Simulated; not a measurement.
# ScIn2: the cost of one run

Program: an electronic-structure code. Level of theory: DFT PBE, scalar-relativistic, plane waves, PAW. These are calculated values, not measurements.

2 further runs of the same task are left out: 2 that didn't finish.

## (1) The starting structure

The structure is orthorhombic, space group Cmmm (No. 65). The conventional cell has a = 4.468 Å, b = 13.657 Å, c = 4.459 Å, α = 90.00°, β = 90.00°, γ = 90.00°. Sc (site symmetry m2m) has 10 In at 3.09 to 3.19 Å and 2 Sc at 3.39 Å as nearest neighbours. In (site symmetry m2m) is surrounded by 6 In at 3.01 to 3.28 Å and 6 Sc at 3.17 to 3.19 Å. In (site symmetry mmm) is surrounded by 4 Sc at 3.09 Å and 8 In at 3.16 to 3.28 Å.

Coordinates:

```
Sc In
1.0
     2.23410   -6.82859    0.00000
     2.23410    6.82859    0.00000
     0.00000    0.00000    4.45889
Sc In
2 4
Direct
  0.34357 0.65643 0.50000
  0.65643 0.34357 0.50000
  0.17608 0.82392 0.00000
  0.82392 0.17608 0.00000
  0.00000 0.00000 0.50000
  0.50000 0.50000 0.00000
```

The start is a polymorph listed in a database, not an invented cell.

## (2) The guess as it stands, on a coarse mesh

input.yaml

```yaml
crystal:
  lattice:
    - [2.23409939, -6.82858944, 0.0]
    - [2.23409939, 6.82858944, 0.0]
    - [0.0, 0.0, 4.45889378]
  atoms:
    - { symbol: Sc, position: [0.34357129, 0.65642871, 0.5] }
    - { symbol: Sc, position: [0.65642871, 0.34357129, 0.5] }
    - { symbol: In, position: [0.17607798, 0.82392202, 0.0] }
    - { symbol: In, position: [0.82392202, 0.17607798, 0.0] }
    - { symbol: In, position: [0.0, 0.0, 0.5] }
    - { symbol: In, position: [0.5, 0.5, 0.0] }
basis:
  ecutwfc: 420
kpoints:
  mp_grid: { grid: [4, 4, 4] }
hamiltonian:
  xc: pbe
scf:
  occupations: { method: gaussian, width: 0.1 }
  lower_state_search: "off"
output:
  forces: true
  stress: true
  eigenvalues: true
```

Command:

```
> dft run input.yaml --threads 1 --pin off --max-ram 2560MiB --backend cpu --events-out ev --progress --plain --runs-dir out
```

What time and memory should one allow on 1 thread of Intel Xeon Platinum 8375C at 2.90GHz (Ice Lake), shared host?

About 5.7 s, with a peak of 0.48 GiB.
